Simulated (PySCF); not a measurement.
# AgH₃S₃: ligand-field states, part 2 of 2

PySCF 2.14.0. Atoms count from 0. Earlier steps stand in the parts before.

### 4 Ligand-field states: state-averaged CASSCF (pyramidal angle at 100°)

The job: settings as JSON, then the geometry in Å.

```
{"job": {"kind": "lf", "basis": {"metal": "x2c-TZVPall", "ligand": "x2c-SVPall"}, "nevpt": true, "reuse": true}, "charge": 0, "metal": "Ag", "open_shell": "d8"}
Ag     0.000000     0.000000     0.000000
S      2.274906     0.000000    -0.401127
H      2.521108     1.320000    -0.444539
S     -1.137453     1.970126    -0.401127
H     -2.403707     1.523343    -0.444539
S     -1.137453    -1.970126    -0.401127
H     -0.117400    -2.843343    -0.444539
```

Method: state-averaged CASSCF of the metal d shell, SC-NEVPT2 on the averaged canonical orbitals, state-interaction spin-orbit coupling.

Log:

```text
basis functions 132, electrons 98, active (8e, 5o)
start from the orbitals of the previous structure
stage 1: DIIS on the effective Fock matrix, level shift 0.30
cycle   1  E = -6509.5041135573  dE = -6.510e+03  max|g| = 4.513e+00
cycle   2  E = -6509.3436269548  dE =  1.605e-01  max|g| = 3.537e-01
cycle   3  E = -6509.6187967718  dE = -2.752e-01  max|g| = 1.434e-01
cycle   4  E = -6509.5220918638  dE =  9.670e-02  max|g| = 1.549e-01
cycle   5  E = -6509.5943319619  dE = -7.224e-02  max|g| = 5.346e-02
cycle   6  E = -6509.6384843249  dE = -4.415e-02  max|g| = 6.792e-02
cycle   7  E = -6509.6885564744  dE = -5.007e-02  max|g| = 2.146e-01
cycle   8  E = -6509.6931648905  dE = -4.608e-03  max|g| = 3.463e-01
cycle   9  E = -6509.7167154335  dE = -2.355e-02  max|g| = 3.740e-01
cycle  10  E = -6509.7403485548  dE = -2.363e-02  max|g| = 3.711e-01
...
cycle  35  E = -6509.9108574296  dE = -2.465e-03  max|g| = 7.909e-03
cycle  36  E = -6509.9111166705  dE = -2.592e-04  max|g| = 3.956e-03
cycle  37  E = -6509.9112780407  dE = -1.614e-04  max|g| = 4.481e-03
cycle  38  E = -6509.9113671000  dE = -8.906e-05  max|g| = 2.804e-03
cycle  39  E = -6509.9114419821  dE = -7.488e-05  max|g| = 1.671e-03
cycle  40  E = -6509.9114815866  dE = -3.960e-05  max|g| = 5.325e-04
cycle  41  E = -6509.9114857750  dE = -4.188e-06  max|g| = 2.751e-04
cycle  42  E = -6509.9114870691  dE = -1.294e-06  max|g| = 1.220e-04
cycle  43  E = -6509.9114871722  dE = -1.031e-07  max|g| = 5.491e-05
cycle  44  E = -6509.9114871915  dE = -1.929e-08  max|g| = 1.327e-05
cycle  45  E = -6509.9114871932  dE = -1.675e-09  max|g| = 6.016e-06
converged average energy = -6509.9114871932

 mult deg   label        CASSCF/cm-1   NEVPT2/cm-1
   3   1   3A                  0.0           0.0
   3   1   3A               3370.6        2361.7
   1   1   1A               2900.7        3115.5
   1   2   1E              15010.4        3406.5
   1   2   1E               4192.7        4292.7
   3   1   3A               5704.7        4812.1
   3   2   3E               4880.3        5798.9
   1   2   1E               7208.4        6984.9
   3   1   3A              24898.0        7686.1
   1   1   1A              30650.9        9228.0
   3   2   3E              28127.3       10242.4
   1   2   1E              33550.2       10492.0
   3   2   3E              10312.2       10674.7
   1   1   1A              26673.3       11834.1
   1   1   1A              12043.3       12317.6
   1   2   1E              68718.8       33043.9
   1   1   1A              69630.9       36766.9

spin-orbit levels / cm-1
      0.00  x2  3A 1.00
      1.24  x1  3A 1.00
   2357.53  x2  3A 1.00
   2367.94  x1  3A 1.00
   3122.82  x1  1A 1.00
   3404.42  x2  1E 0.99
   4298.35  x2  1E 0.99
   4795.31  x1  3A 0.99
   4815.94  x2  3A 0.99
   5789.13  x2  3E 1.00
   5810.53  x2  3E 0.98
   5819.63  x1  3E 1.00
   5833.34  x1  3E 0.99
   6993.61  x2  1E 0.99
   7693.65  x1  3A 1.00
   7708.46  x2  3A 0.99
   9242.76  x1  1A 0.99
  10198.25  x1  3E 0.96
  10206.74  x1  3E 0.97 3E 0.03
  10245.78  x2  3E 0.95 3E 0.05
  10274.08  x2  3E 0.98
  10449.68  x2  1E 0.81 3E 0.19
  10703.44  x2  3E 0.94 3E 0.06
  10718.27  x1  3E 0.97
  10719.16  x1  3E 0.97
  10739.88  x2  3E 0.81 1E 0.19
  11859.53  x1  1A 0.99
  12330.33  x1  1A 1.00
  33054.32  x2  1E 1.00
  36778.30  x1  1A 1.00
```

It took 11 s on 1 thread of Arm Neoverse V1, shared host; peak memory 0.33 GiB.

Warnings kept with the result: an active orbital is not mainly the metal shell.

An active orbital is only 5 % metal, under the run's own bar for a metal shell, so levels, ζ, ground spin and magnetism of this run may not be those of the metal's shell and are not read here.

### 5 Ligand-field states: state-averaged CASSCF (pyramidal angle at 105°)

The job: settings as JSON, then the geometry in Å.

```
{"job": {"kind": "lf", "basis": {"metal": "x2c-TZVPall", "ligand": "x2c-SVPall"}, "nevpt": true, "reuse": true}, "charge": 0, "metal": "Ag", "open_shell": "d8"}
Ag     0.000000     0.000000     0.000000
S      2.231289     0.000000    -0.597872
H      2.472770     1.320000    -0.662577
S     -1.115644     1.932353    -0.597872
H     -2.379539     1.481482    -0.662577
S     -1.115644    -1.932353    -0.597872
H     -0.093232    -2.801482    -0.662577
```

Level: state-averaged CASSCF of the metal d shell, SC-NEVPT2 on the averaged canonical orbitals, state-interaction spin-orbit coupling.

Log:

```text
basis functions 132, electrons 98, active (8e, 5o)
start from the orbitals of the previous structure
stage 1: DIIS on the effective Fock matrix, level shift 0.30
cycle   1  E = -6509.5020774921  dE = -6.510e+03  max|g| = 4.248e+00
cycle   2  E = -6509.3371001438  dE =  1.650e-01  max|g| = 3.444e-01
cycle   3  E = -6509.6070414979  dE = -2.699e-01  max|g| = 1.378e-01
cycle   4  E = -6509.5216368135  dE =  8.540e-02  max|g| = 1.378e-01
cycle   5  E = -6509.5926998805  dE = -7.106e-02  max|g| = 4.320e-02
cycle   6  E = -6509.6178464502  dE = -2.515e-02  max|g| = 1.138e-01
cycle   7  E = -6509.6551649273  dE = -3.732e-02  max|g| = 2.493e-01
cycle   8  E = -6509.6376014002  dE =  1.756e-02  max|g| = 3.876e-01
cycle   9  E = -6509.6618419121  dE = -2.424e-02  max|g| = 4.177e-01
cycle  10  E = -6509.6896694985  dE = -2.783e-02  max|g| = 4.140e-01
...
cycle  34  E = -6509.9086950138  dE = -1.545e-03  max|g| = 4.085e-03
cycle  36  E = -6509.9089243276  dE = -2.293e-04  max|g| = 4.255e-03
cycle  37  E = -6509.9090472116  dE = -1.229e-04  max|g| = 6.787e-03
cycle  38  E = -6509.9091098759  dE = -6.266e-05  max|g| = 1.721e-03
cycle  39  E = -6509.9091416166  dE = -3.174e-05  max|g| = 1.517e-03
cycle  40  E = -6509.9091610021  dE = -1.939e-05  max|g| = 7.246e-04
cycle  41  E = -6509.9091644263  dE = -3.424e-06  max|g| = 2.198e-04
cycle  42  E = -6509.9091654808  dE = -1.055e-06  max|g| = 1.219e-04
cycle  43  E = -6509.9091655774  dE = -9.656e-08  max|g| = 6.296e-05
cycle  44  E = -6509.9091655893  dE = -1.187e-08  max|g| = 1.514e-05
cycle  45  E = -6509.9091655903  dE = -9.950e-10  max|g| = 7.938e-06
converged average energy = -6509.9091655903

 mult deg   label        CASSCF/cm-1   NEVPT2/cm-1
   3   1   3A                  0.0           0.0
   3   1   3A               4599.4        3613.5
   1   2   1E              15419.8        4131.0
   1   1   1A               3877.2        4552.2
   1   2   1E               5100.9        5165.7
   3   2   3E               5648.3        6655.5
   3   1   3A               8027.5        7786.7
   1   2   1E               9329.8        8852.2
   3   1   3A              26300.9        9342.7
   1   1   1A              32277.5       11203.0
   3   2   3E              28941.7       11284.9
   1   2   1E              34467.6       11864.2
   3   2   3E              11876.8       12127.1
   1   1   1A              27305.6       12179.0
   1   1   1A              13501.2       13704.3
   1   2   1E              69550.2       34720.5
   1   1   1A              70308.7       38211.2

spin-orbit levels / cm-1
      0.00  x1  3A 1.00
      1.40  x2  3A 1.00
   3609.56  x2  3A 1.00
   3619.86  x1  3A 1.00
   4129.82  x2  1E 1.00
   4558.91  x1  1A 1.00
   5171.67  x2  1E 1.00
   6637.56  x2  3E 1.00
   6659.71  x2  3E 0.99
   6678.01  x1  3E 0.99
   6686.34  x1  3E 1.00
   7790.70  x1  3A 0.99
   7796.73  x2  3A 0.99
   8854.53  x2  1E 0.99
   9347.13  x1  3A 1.00
   9362.39  x2  3A 0.99
  11196.51  x1  1A 0.72 3E 0.27
  11271.79  x1  3E 0.84 1A 0.13
  11287.99  x1  3E 0.84 1A 0.14
  11292.40  x2  3E 0.99
  11309.03  x2  3E 0.99
  11844.71  x2  1E 0.91 3E 0.09
  12129.48  x1  3E 0.96
  12132.52  x1  3E 0.98
  12161.87  x2  3E 0.97
  12181.49  x2  3E 0.93 1E 0.07
  12219.10  x1  1A 0.94
  13718.77  x1  1A 1.00
  34731.09  x2  1E 1.00
  38222.83  x1  1A 1.00
```

It took 11 s on 1 thread of Arm Neoverse V1, shared host; peak memory 0.32 GiB.

Warnings kept with the result: an active orbital is not mainly the metal shell.

An active orbital is only 8 % metal, under the run's own bar for a metal shell, so levels, ζ, ground spin and magnetism of this run may not be those of the metal's shell and are not read here.

### 6 Ligand-field states: state-averaged CASSCF (pyramidal angle at 110°)

The job: settings as JSON, then the geometry in Å.

```
{"job": {"kind": "lf", "basis": {"metal": "x2c-TZVPall", "ligand": "x2c-SVPall"}, "nevpt": true, "reuse": true}, "charge": 0, "metal": "Ag", "open_shell": "d8"}
Ag     0.000000     0.000000     0.000000
S      2.170690     0.000000    -0.790067
H      2.405613     1.320000    -0.875572
S     -1.085345     1.879873    -0.790067
H     -2.345960     1.423322    -0.875572
S     -1.085345    -1.879873    -0.790067
H     -0.059653    -2.743322    -0.875572
```

Level: state-averaged CASSCF of the metal d shell, SC-NEVPT2 on the averaged canonical orbitals, state-interaction spin-orbit coupling.

Log:

```text
basis functions 132, electrons 98, active (8e, 5o)
start from the orbitals of the previous structure
stage 1: DIIS on the effective Fock matrix, level shift 0.30
cycle   1  E = -6509.4871363118  dE = -6.509e+03  max|g| = 4.134e+00
cycle   2  E = -6509.3227272793  dE =  1.644e-01  max|g| = 3.397e-01
cycle   3  E = -6509.5887851120  dE = -2.661e-01  max|g| = 1.371e-01
cycle   4  E = -6509.5215646846  dE =  6.722e-02  max|g| = 1.104e-01
cycle   5  E = -6509.5900828217  dE = -6.852e-02  max|g| = 3.034e-02
cycle   6  E = -6509.5848370860  dE =  5.246e-03  max|g| = 1.613e-01
cycle   7  E = -6509.6174788775  dE = -3.264e-02  max|g| = 2.406e-01
cycle   8  E = -6509.6363508183  dE = -1.887e-02  max|g| = 2.904e-01
cycle   9  E = -6509.6674858153  dE = -3.113e-02  max|g| = 3.622e-01
cycle  10  E = -6509.6734371482  dE = -5.951e-03  max|g| = 4.014e-01
...
cycle  32  E = -6509.9043237547  dE = -2.693e-03  max|g| = 1.040e-02
cycle  33  E = -6509.9050102352  dE = -6.865e-04  max|g| = 6.302e-03
cycle  34  E = -6509.9051642911  dE = -1.541e-04  max|g| = 3.094e-03
cycle  35  E = -6509.9052658186  dE = -1.015e-04  max|g| = 1.926e-03
cycle  36  E = -6509.9052898788  dE = -2.406e-05  max|g| = 1.512e-03
cycle  37  E = -6509.9053069691  dE = -1.709e-05  max|g| = 6.193e-04
cycle  38  E = -6509.9053094882  dE = -2.519e-06  max|g| = 3.348e-04
cycle  39  E = -6509.9053102358  dE = -7.477e-07  max|g| = 1.012e-04
cycle  40  E = -6509.9053103031  dE = -6.728e-08  max|g| = 4.705e-05
cycle  41  E = -6509.9053103169  dE = -1.376e-08  max|g| = 1.916e-05
cycle  42  E = -6509.9053103183  dE = -1.478e-09  max|g| = 8.264e-06
converged average energy = -6509.9053103183

 mult deg   label        CASSCF/cm-1   NEVPT2/cm-1
   3   1   3A                  0.0           0.0
   3   1   3A               5721.6        4876.4
   1   2   1E              16043.3        5183.3
   1   2   1E               5936.2        5823.6
   1   1   1A               4781.3        5836.0
   3   2   3E               6501.3        7489.2
   3   1   3A              10382.5       10325.4
   1   2   1E              11346.7       10398.2
   3   1   3A              27746.5       10950.8
   1   1   1A              27969.3       12399.8
   3   2   3E              29956.9       12422.5
   1   1   1A              34019.4       13279.2
   1   2   1E              35617.2       13292.9
   3   2   3E              13551.2       13635.2
   1   1   1A              15170.9       15087.7
   1   2   1E              71011.8       37395.9
   1   1   1A              71739.8       40716.5

spin-orbit levels / cm-1
      0.00  x1  3A 1.00
      4.00  x2  3A 1.00
   4872.97  x2  3A 1.00
   4884.17  x1  3A 1.00
   5182.50  x2  1E 1.00
   5830.46  x2  1E 1.00
   5843.31  x1  1A 1.00
   7472.69  x2  3E 1.00
   7498.38  x2  3E 0.99
   7520.92  x1  3E 1.00
   7522.61  x1  3E 1.00
  10326.29  x2  3A 0.92 1E 0.07
  10326.33  x1  3A 0.99
  10404.61  x2  1E 0.92 3A 0.08
  10954.11  x1  3A 1.00
  10970.27  x2  3A 0.99
  12262.89  x1  1A 0.54 3E 0.46
  12422.08  x2  3E 0.99
  12443.67  x1  3E 0.99
  12444.42  x2  3E 0.99
  12590.40  x1  3E 0.54 1A 0.46
  13275.75  x1  1A 0.93 3E 0.07
  13291.52  x2  1E 0.96 3E 0.04
  13618.72  x1  3E 0.99
  13637.29  x1  3E 0.93 1A 0.07
  13666.13  x2  3E 0.96 1E 0.03
  13695.90  x2  3E 0.99
  15105.81  x1  1A 1.00
  37407.50  x2  1E 1.00
  40729.02  x1  1A 1.00
```

It took 10 s on 1 thread of Arm Neoverse V1, shared host; peak memory 0.33 GiB.

Warnings kept with the result: an active orbital is not mainly the metal shell.

An active orbital is only 11 % metal, under the run's own bar for a metal shell, so levels, ζ, ground spin and magnetism of this run may not be those of the metal's shell and are not read here.

### 7 Results

What follows sums up all 2 parts.

```
           quantity                          value
ligand-field states  no level gives a usable value
```

Steps 2, 3, 4, 5, 6 are set aside: its active space failed the test for the metal's shell.
